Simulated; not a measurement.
# CsPbBr3: the cost of one run

Program: an electronic-structure code. Level of theory: DFT PBE, scalar-relativistic, plane waves, PAW. These are calculated values, not measurements.

## Step 1: Starting point

It takes space group Pm-3m (No. 221, cubic). Conventional cell: a = 5.870 Å, b = 5.870 Å, c = 5.870 Å, α = 90.00°, β = 90.00°, γ = 90.00°. Cs (site symmetry m-3m) has 12 Br at 4.15 Å in its first shell of neighbours. Around Pb (site symmetry m-3m) lie 6 Br at 2.94 Å. Br (site symmetry 4/mmm) is surrounded by 2 Pb at 2.94 Å and 4 Cs at 4.15 Å.

Coordinates:

```
Cs Pb Br
1.0
     5.87000    0.00000    0.00000
     0.00000    5.87000    0.00000
     0.00000    0.00000    5.87000
Cs Pb Br
1 1 3
Direct
  0.00000 0.00000 0.00000
  0.50000 0.50000 0.50000
  0.00000 0.50000 0.50000
  0.50000 0.00000 0.50000
  0.50000 0.50000 0.00000
```

No relaxation comes first: the listed cell is the starting point.

## Step 2: Zero of energy

The reference gives a free energy of -25933.2160 eV, pressure 1.46 GPa, largest force 0.000 eV/Å and gap on the mesh 1.53 eV. It was computed beforehand with the settings of the runs below.

## Step 3: The scan: one atom moved over a plane

Atom 3 (Br) is moved by p along (1.000, 0.000, 0.000) and q along (0.000, 0.000, 1.000) (Å), all else fixed; its images in the other cells move with it. Points alike by symmetry are run once.

## Step 4: p = -0.450, q = -0.450

The input, input.yaml:

```yaml
crystal:
  lattice:
    - [5.87, 0.0, 0.0]
    - [0.0, 5.87, 0.0]
    - [0.0, 0.0, 5.87]
  atoms:
    - { symbol: Cs, position: [0.0, 0.0, 0.0] }
    - { symbol: Pb, position: [0.5, 0.5, 0.5] }
    - { symbol: Br, position: [-0.0766609881, 0.5, 0.4233390119] }
    - { symbol: Br, position: [0.5, 0.0, 0.5] }
    - { symbol: Br, position: [0.5, 0.5, 0.0] }
basis:
  ecutwfc: 420
kpoints:
  mp_grid: { grid: [6, 6, 6] }
hamiltonian:
  xc: pbe
scf:
  occupations: { method: gaussian, width: 0.05 }
output:
  forces: true
  stress: true
  eigenvalues: true
```

Command:

```bash
> dft run input.yaml --threads 1 --pin off --max-ram 2560MiB --backend cpu --events-out ev --progress --plain --runs-dir out
```

What time and memory should one allow on 1 thread of Arm Neoverse N1, shared host?

About 73 s, with a peak of 0.6 GiB.
